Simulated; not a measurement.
**RaSi (rocksalt): from the first guess to the electronic structure**

What volume does RaSi (rocksalt) take, and is it a metal or an insulator at this level? The pressure is brought towards zero step by step, and the electronic structure follows. The cell was built by placing the elements on the sites of a structure type; the runs don't test whether it is the stable form.

Method: DFT r²SCAN, scalar-relativistic, plane waves, PAW (the target; the first runs use scalar-relativistic PBE).

1 further run of the same task is left out (it didn't finish).

### 1 The structure to begin with

Symmetry: Fm-3m, No. 225, cubic system. The conventional cell has a = 7.056 Å, b = 7.056 Å, c = 7.056 Å, α = 90.00°, β = 90.00°, γ = 90.00°. Ra (site symmetry m-3m) has 6 Si at 3.53 Å as nearest neighbours. Si (site symmetry m-3m) is surrounded by 6 Ra at 3.53 Å.

As a file:

```
Ra Si
1.0
     0.00000    3.52778    3.52778
     3.52778    0.00000    3.52778
     3.52778    3.52778    0.00000
Ra Si
1 1
Direct
  0.50000 0.50000 0.50000
  0.00000 0.00000 0.00000
```

### 2 The first run (PBE, 6×6×6 mesh)

input.yaml

```yaml
crystal:
  lattice:
    - [0.0, 3.5277789397, 3.5277789397]
    - [3.5277789397, 0.0, 3.5277789397]
    - [3.5277789397, 3.5277789397, 0.0]
  atoms:
    - { symbol: Ra, position: [0.5, 0.5, 0.5] }
    - { symbol: Si, position: [0.0, 0.0, 0.0] }
basis:
  ecutwfc: 600
  ecutrho_ratio: 5
kpoints:
  mp_grid: { grid: [6, 6, 6] }
hamiltonian:
  xc: pbe
scf:
  occupations: { method: gaussian, width: 0.05 }
output:
  forces: true
  stress: true
  eigenvalues: true
```

The run is started by

```bash
$ dft run input.yaml --threads 2 --pin off --max-ram 3072MiB --backend cpu --events-out ev --progress --plain --runs-dir out
```

The log of the run, shortened:

```text
Warning: RAYON_NUM_THREADS=2 ignored (pool sized by the plan → 2); use --threads N
[...]
Pseudopotentials: kind: paw
Pseudopotential: Ra, paw, valence charge 20, recommended cutoff 540 eV (normal), Ra.paw
Pseudopotential: Si, paw, valence charge 4, recommended cutoff 420 eV (normal), Si.paw
Functional definition: PBE
[...]
Crystal: 2 atoms, lattice volume = 87.808 Å³
Basis set: ecut = 600 eV, 2891 PW (Γ), exchange–correlation on 90×90×90 points (8 copies of the dense FFT grid, shifted against one another)
Bands: 16, of which v1, the nominal top of the filled ones, is band 12 counted from 1 (11 counted from 0)
Symmetry: 48 space group operations
Space group: Fm-3m (ITA 225), of the structure as read, at distance tolerance 4.4e-5 Å
k-points: 16 of 216
[...]
SCF iter   1: F=—  HF=-15993.095267 eV  |F-HF|=—  |Δ(HF+E_count)|=         —  Δρ=1.01e-2  dr2=1.14e-1  ethr=3.10e-3  ⟨swp⟩=6.4  Hψ=1573  notcnv=0
[...]
SCF iter   7: F=-15993.105358 eV  HF=-15993.105358 eV  |F-HF|=2.94e-8  |Δ(HF+E_count)|=   1.63e-6  Δρ=5.24e-6  dr2=1.88e-8  ethr=4.17e-10  ⟨swp⟩=8.9  Hψ=1499  notcnv=0
[...]
SCF converged after 7 iterations
Free energy (F): -15993.105358 eV
[...]
E sigma→0 (E₀):  -15993.100302 eV
Entropy (-TS):   -0.010112 eV (-5.056 meV/atom)
Fermi energy:    6.181794 eV
[...]
--- Forces (eV/Å), atoms counted from 1 ---
  atom   1  Ra     0.00000000     0.00000000     0.00000000
  atom   2  Si    -0.00000000     0.00000000     0.00000000
[...]
--- Stress (GPa, compression-positive) ---
       -0.750301       0.000000       0.000000
        0.000000      -0.750301       0.000000
        0.000000      -0.000000      -0.750301
  P = ⅓ Tr σ = -0.7503 GPa (-7.503 kbar)
--- Band table (eV; the first three rows and the last of 16) ---
  k-point 0: bands = ["-57.1890", "-57.1890", "-57.1890", "-57.1794", "-57.1794", "-23.1511", "-4.8194", "-4.8194", "-4.8194", "-0.5190", "7.1355", "7.1355", "7.1355", "8.8868", "8.8868", "8.8868"]
[...]
```

Run time: 1.9 s. Hardware: 2 threads of Arm Neoverse V1, shared host; peak memory 0.5 GiB.

In short: volume 43.904 Å³/atom, pressure -0.75 GPa, no gap.

### 3 Stepping to 43.684 Å³/atom (PBE, 6×6×6 mesh)

Edit input.yaml of step 2 so:

```diff
@@ -2,5 +2,5 @@
   lattice:
-    - [0.0, 3.5277789397, 3.5277789397]
-    - [3.5277789397, 0.0, 3.5277789397]
-    - [3.5277789397, 3.5277789397, 0.0]
+    - [0.0, 3.5218871155, 3.5218871155]
+    - [3.5218871155, 0.0, 3.5218871155]
+    - [3.5218871155, 3.5218871155, 0.0]
   atoms:
```

The run is started by

```bash
$ dft run input.yaml --threads 2 --pin off --max-ram 3072MiB --backend cpu --events-out ev --progress --plain --runs-dir out
```

The log of the run, shortened:

```text
Warning: RAYON_NUM_THREADS=2 ignored (pool sized by the plan → 2); use --threads N
[...]
[... 4 set-up lines as earlier in the session ...]
[...]
Crystal: 2 atoms, lattice volume = 87.369 Å³
Basis set: ecut = 600 eV, 2891 PW (Γ), exchange–correlation on 90×90×90 points (8 copies of the dense FFT grid, shifted against one another)
Bands: 16, of which v1, the nominal top of the filled ones, is band 12 counted from 1 (11 counted from 0)
[... 2 set-up lines as earlier in the session ...]
k-points: 16 of 216
[...]
SCF iter   1: F=—  HF=-15993.097367 eV  |F-HF|=—  |Δ(HF+E_count)|=         —  Δρ=1.01e-2  dr2=1.14e-1  ethr=3.10e-3  ⟨swp⟩=6.5  Hψ=1583  notcnv=0
[...]
SCF iter   7: F=-15993.107290 eV  HF=-15993.107290 eV  |F-HF|=3.00e-8  |Δ(HF+E_count)|=   1.64e-6  Δρ=5.21e-6  dr2=1.83e-8  ethr=4.17e-10  ⟨swp⟩=8.9  Hψ=1483  notcnv=0
[...]
SCF converged after 7 iterations
Free energy (F): -15993.107290 eV
[...]
E sigma→0 (E₀):  -15993.102189 eV
Entropy (-TS):   -0.010201 eV (-5.101 meV/atom)
Fermi energy:    6.227458 eV
[...]
--- Forces (eV/Å), atoms counted from 1 ---
  atom   1  Ra     0.00000000    -0.00000000    -0.00000000
  atom   2  Si    -0.00000000    -0.00000000     0.00000000
[...]
--- Stress (GPa, compression-positive) ---
       -0.658881      -0.000000      -0.000000
       -0.000000      -0.658881       0.000000
       -0.000000       0.000000      -0.658881
  P = ⅓ Tr σ = -0.6589 GPa (-6.589 kbar)
--- Band table (eV; the first three rows and the last of 16) ---
  k-point 0: bands = ["-57.1302", "-57.1302", "-57.1302", "-57.1206", "-57.1206", "-23.0936", "-4.7625", "-4.7625", "-4.7625", "-0.4812", "7.1854", "7.1854", "7.1854", "8.9321", "8.9321", "8.9321"]
[...]
```

It took 1.8 s on 2 threads of Arm Neoverse V1, shared host; peak memory 0.5 GiB.

This gives: volume 43.684 Å³/atom, pressure -0.66 GPa, a metal on this mesh.

### 4 Next volume: 42.261 Å³/atom (PBE, 6×6×6 mesh)

Edit input.yaml of step 3 so:

```diff
@@ -2,5 +2,5 @@
   lattice:
-    - [0.0, 3.5218871155, 3.5218871155]
-    - [3.5218871155, 0.0, 3.5218871155]
-    - [3.5218871155, 3.5218871155, 0.0]
+    - [0.0, 3.4831985433, 3.4831985433]
+    - [3.4831985433, 0.0, 3.4831985433]
+    - [3.4831985433, 3.4831985433, 0.0]
   atoms:
```

The run is started by

```bash
$ dft run input.yaml --threads 2 --pin off --max-ram 3072MiB --backend cpu --events-out ev --progress --plain --runs-dir out
```

The log of the run, shortened:

```text
Warning: RAYON_NUM_THREADS=2 ignored (pool sized by the plan → 2); use --threads N
[...]
[... 4 set-up lines as earlier in the session ...]
[...]
Crystal: 2 atoms, lattice volume = 84.521 Å³
Basis set: ecut = 600 eV, 2741 PW (Γ), exchange–correlation on 90×90×90 points (8 copies of the dense FFT grid, shifted against one another)
Bands: 16, of which v1, the nominal top of the filled ones, is band 12 counted from 1 (11 counted from 0)
[... 2 set-up lines as earlier in the session ...]
k-points: 16 of 216
[...]
SCF iter   1: F=—  HF=-15993.104598 eV  |F-HF|=—  |Δ(HF+E_count)|=         —  Δρ=1.04e-2  dr2=1.17e-1  ethr=3.10e-3  ⟨swp⟩=6.7  Hψ=1599  notcnv=0
[...]
SCF iter   7: F=-15993.113756 eV  HF=-15993.113756 eV  |F-HF|=1.55e-8  |Δ(HF+E_count)|=   1.15e-6  Δρ=4.08e-6  dr2=9.70e-9  ethr=4.17e-10  ⟨swp⟩=8.7  Hψ=1462  notcnv=0
[...]
SCF converged after 7 iterations
Free energy (F): -15993.113756 eV
[...]
E sigma→0 (E₀):  -15993.108221 eV
Entropy (-TS):   -0.011069 eV (-5.535 meV/atom)
Fermi energy:    6.541184 eV
[...]
--- Forces (eV/Å), atoms counted from 1 ---
  atom   1  Ra     0.00000000    -0.00000000     0.00000000
  atom   2  Si    -0.00000000     0.00000000     0.00000000
[...]
--- Stress (GPa, compression-positive) ---
       -0.075420       0.000000      -0.000000
        0.000000      -0.075420      -0.000000
       -0.000000       0.000000      -0.075420
  P = ⅓ Tr σ = -0.0754 GPa (-0.754 kbar)
--- Band table (eV; the first three rows and the last of 16) ---
  k-point 0: bands = ["-56.7418", "-56.7418", "-56.7418", "-56.7314", "-56.7314", "-22.7119", "-4.3833", "-4.3833", "-4.3833", "-0.2232", "7.5235", "7.5235", "7.5235", "9.2365", "9.2365", "9.2365"]
[...]
```

Wall time 1.8 s (2 threads of Arm Neoverse V1, shared host); peak memory 0.49 GiB.

Result: volume 42.261 Å³/atom, pressure -0.08 GPa, metallic.

### 5 First run at r²SCAN

Edit input.yaml of step 4 so:

```diff
@@ -12,5 +12,5 @@
 kpoints:
-  mp_grid: { grid: [6, 6, 6] }
+  mp_grid: { grid: [8, 8, 8] }
 hamiltonian:
-  xc: pbe
+  xc: r2scan
 scf:
```

The run is started by

```bash
$ dft run input.yaml --threads 2 --pin off --max-ram 3072MiB --backend cpu --events-out ev --progress --plain --runs-dir out
```

The log of the run, shortened:

```text
Warning: RAYON_NUM_THREADS=2 ignored (pool sized by the plan → 2); use --threads N
[...]
[... 2 set-up lines as earlier in the session ...]
Pseudopotential: Si, paw, valence charge 4, recommended cutoff 500 eV (meta_gga), Si.paw
Functional definition: r2SCAN
[...]
Crystal: 2 atoms, lattice volume = 84.521 Å³
Basis set: ecut = 600 eV, 2741 PW (Γ), exchange–correlation on 180×180×180 points (64 copies of the dense FFT grid, shifted against one another)
Bands: 16, of which v1, the nominal top of the filled ones, is band 12 counted from 1 (11 counted from 0)
[... 2 set-up lines as earlier in the session ...]
k-points: 29 of 512
[...]
SCF iter   1: F=—  HF=-16005.492468 eV  |F-HF|=—  |Δ(HF+E_count)|=         —  Δρ=1.12e-2  dr2=1.08e-1  dr2_τ=2.10e-3  ethr=4.47e-4  ⟨swp⟩=1.0  Hψ=3613  notcnv=0
[...]
SCF iter   7: F=-16005.653375 eV  HF=-16005.653375 eV  |F-HF|=1.92e-9  |Δ(HF+E_count)|=   3.68e-7  Δρ=3.01e-6  dr2=9.74e-9  dr2_τ=2.40e-10  ethr=4.17e-10  ⟨swp⟩=5.6  Hψ=2482  notcnv=0
[...]
SCF converged after 7 iterations
Free energy (F): -16005.653375 eV
[...]
E sigma→0 (E₀):  -16005.648974 eV
Entropy (-TS):   -0.008803 eV (-4.402 meV/atom)
Fermi energy:    6.557020 eV
[...]
--- Forces (eV/Å), atoms counted from 1 ---
  atom   1  Ra     0.00000000    -0.00000000     0.00000000
  atom   2  Si    -0.00000000     0.00000000     0.00000000
[...]
--- Stress (GPa, compression-positive) ---
        0.459350      -0.000000      -0.000000
       -0.000000       0.459350       0.000000
        0.000000       0.000000       0.459350
  P = ⅓ Tr σ = 0.4594 GPa (4.594 kbar)
--- Band table (eV; the first three rows and the last of 29) ---
  k-point 0: bands = ["-58.1038", "-58.1038", "-58.1038", "-58.0937", "-58.0937", "-23.5905", "-4.8738", "-4.8738", "-4.8738", "-0.5796", "7.4760", "7.4760", "7.4760", "9.5036", "9.5036", "9.5036"]
[...]
```

It took 5.9 s on 2 threads of Arm Neoverse V1, shared host; peak memory 0.89 GiB.

Result: volume 42.261 Å³/atom, pressure 0.46 GPa, a metal on this mesh.

### 6 Stepping to 42.430 Å³/atom

Edit input.yaml of step 5 so:

```diff
@@ -2,5 +2,5 @@
   lattice:
-    - [0.0, 3.4831985433, 3.4831985433]
-    - [3.4831985433, 0.0, 3.4831985433]
-    - [3.4831985433, 3.4831985433, 0.0]
+    - [0.0, 3.4878366294, 3.4878366294]
+    - [3.4878366294, 0.0, 3.4878366294]
+    - [3.4878366294, 3.4878366294, 0.0]
   atoms:
```

The run is started by

```bash
$ dft run input.yaml --threads 2 --pin off --max-ram 3072MiB --backend cpu --events-out ev --progress --plain --runs-dir out
```

The log of the run, shortened:

```text
Warning: RAYON_NUM_THREADS=2 ignored (pool sized by the plan → 2); use --threads N
[...]
[... 4 set-up lines as earlier in the session ...]
[...]
Crystal: 2 atoms, lattice volume = 84.859 Å³
Basis set: ecut = 600 eV, 2741 PW (Γ), exchange–correlation on 180×180×180 points (64 copies of the dense FFT grid, shifted against one another)
Bands: 16, of which v1, the nominal top of the filled ones, is band 12 counted from 1 (11 counted from 0)
[... 2 set-up lines as earlier in the session ...]
k-points: 29 of 512
[...]
SCF iter   1: F=—  HF=-16005.494076 eV  |F-HF|=—  |Δ(HF+E_count)|=         —  Δρ=1.12e-2  dr2=1.07e-1  dr2_τ=2.08e-3  ethr=4.47e-4  ⟨swp⟩=1.0  Hψ=3612  notcnv=0
[...]
SCF iter   7: F=-16005.654245 eV  HF=-16005.654245 eV  |F-HF|=1.81e-9  |Δ(HF+E_count)|=   3.29e-7  Δρ=2.93e-6  dr2=9.18e-9  dr2_τ=2.25e-10  ethr=4.17e-10  ⟨swp⟩=5.7  Hψ=2467  notcnv=0
[...]
SCF converged after 7 iterations
Free energy (F): -16005.654245 eV
[...]
E sigma→0 (E₀):  -16005.649899 eV
Entropy (-TS):   -0.008692 eV (-4.346 meV/atom)
Fermi energy:    6.518325 eV
[...]
--- Forces (eV/Å), atoms counted from 1 ---
  atom   1  Ra     0.00000000    -0.00000000    -0.00000000
  atom   2  Si    -0.00000000     0.00000000     0.00000000
[...]
--- Stress (GPa, compression-positive) ---
        0.361620      -0.000000      -0.000000
       -0.000000       0.361620      -0.000000
       -0.000000       0.000000       0.361620
  P = ⅓ Tr σ = 0.3616 GPa (3.616 kbar)
--- Band table (eV; the first three rows and the last of 29) ---
  k-point 0: bands = ["-58.1524", "-58.1524", "-58.1524", "-58.1424", "-58.1424", "-23.6377", "-4.9205", "-4.9205", "-4.9205", "-0.6109", "7.4349", "7.4349", "7.4349", "9.4663", "9.4663", "9.4663"]
[...]
```

Wall time 5.8 s (2 threads of Arm Neoverse V1, shared host); peak memory 0.89 GiB.

In short: volume 42.430 Å³/atom, pressure 0.36 GPa, no gap.

### 7 Volume 43.089 Å³/atom

Edit input.yaml of step 6 so:

```diff
@@ -2,5 +2,5 @@
   lattice:
-    - [0.0, 3.4878366294, 3.4878366294]
-    - [3.4878366294, 0.0, 3.4878366294]
-    - [3.4878366294, 3.4878366294, 0.0]
+    - [0.0, 3.5058196161, 3.5058196161]
+    - [3.5058196161, 0.0, 3.5058196161]
+    - [3.5058196161, 3.5058196161, 0.0]
   atoms:
```

The run is started by

```bash
$ dft run input.yaml --threads 2 --pin off --max-ram 3072MiB --backend cpu --events-out ev --progress --plain --runs-dir out
```

The log of the run, shortened:

```text
Warning: RAYON_NUM_THREADS=2 ignored (pool sized by the plan → 2); use --threads N
[...]
[... 4 set-up lines as earlier in the session ...]
[...]
Crystal: 2 atoms, lattice volume = 86.178 Å³
Basis set: ecut = 600 eV, 2891 PW (Γ), exchange–correlation on 180×180×180 points (64 copies of the dense FFT grid, shifted against one another)
Bands: 16, of which v1, the nominal top of the filled ones, is band 12 counted from 1 (11 counted from 0)
[... 2 set-up lines as earlier in the session ...]
k-points: 29 of 512
[...]
SCF iter   1: F=—  HF=-16005.498057 eV  |F-HF|=—  |Δ(HF+E_count)|=         —  Δρ=1.11e-2  dr2=1.07e-1  dr2_τ=2.02e-3  ethr=4.46e-4  ⟨swp⟩=1.0  Hψ=3587  notcnv=0
[...]
SCF iter   7: F=-16005.655686 eV  HF=-16005.655686 eV  |F-HF|=2.05e-9  |Δ(HF+E_count)|=   1.96e-7  Δρ=2.70e-6  dr2=7.13e-9  dr2_τ=1.90e-10  ethr=4.17e-10  ⟨swp⟩=5.4  Hψ=2449  notcnv=0
[...]
SCF converged after 7 iterations
Free energy (F): -16005.655686 eV
[...]
E sigma→0 (E₀):  -16005.651536 eV
Entropy (-TS):   -0.008299 eV (-4.149 meV/atom)
Fermi energy:    6.370704 eV
[...]
--- Forces (eV/Å), atoms counted from 1 ---
  atom   1  Ra     0.00000000    -0.00000000    -0.00000000
  atom   2  Si    -0.00000000    -0.00000000    -0.00000000
[...]
--- Stress (GPa, compression-positive) ---
       -0.007438       0.000000      -0.000000
       -0.000000      -0.007438       0.000000
        0.000000      -0.000000      -0.007438
  P = ⅓ Tr σ = -0.0074 GPa (-0.074 kbar)
--- Band table (eV; the first three rows and the last of 29) ---
  k-point 0: bands = ["-58.3395", "-58.3395", "-58.3395", "-58.3297", "-58.3297", "-23.8196", "-5.1001", "-5.1001", "-5.1001", "-0.7301", "7.2776", "7.2776", "7.2776", "9.3236", "9.3236", "9.3236"]
[...]
```

Run time: 5.8 s. Hardware: 2 threads of Arm Neoverse V1, shared host; peak memory 0.9 GiB.

In short: volume 43.089 Å³/atom, pressure -0.01 GPa, metallic.

### 8 The volume search in one table

| step | level | mesh | relaxed | volume (Å³/atom) | pressure (GPa) |
| --- | --- | --- | --- | --- | --- |
| 2 | PBE | 6×6×6 | nothing | 43.904 | -0.75 |
| 3 | PBE | 6×6×6 | nothing | 43.684 | -0.66 |
| 4 | PBE | 6×6×6 | nothing | 42.261 | -0.08 |
| 5 | r²SCAN | 8×8×8 | nothing | 42.261 | 0.46 |
| 6 | r²SCAN | 8×8×8 | nothing | 42.430 | 0.36 |
| 7 | r²SCAN | 8×8×8 | nothing | 43.089 | -0.01 |

The cell before and after:

| cell as typed | before | after | change |
| --- | --- | --- | --- |
| a (Å) | 4.989 | 4.958 | -0.6 % |
| b (Å) | 4.989 | 4.958 | -0.6 % |
| c (Å) | 4.989 | 4.958 | -0.6 % |
| volume (Å³/atom) | 43.904 | 43.089 | -1.9 % |
| shortest distance (Å) | 3.528 | 3.506 | -0.6 % |
| space group | Fm-3m | Fm-3m | same |

(Part 1 of 2 ends here.)
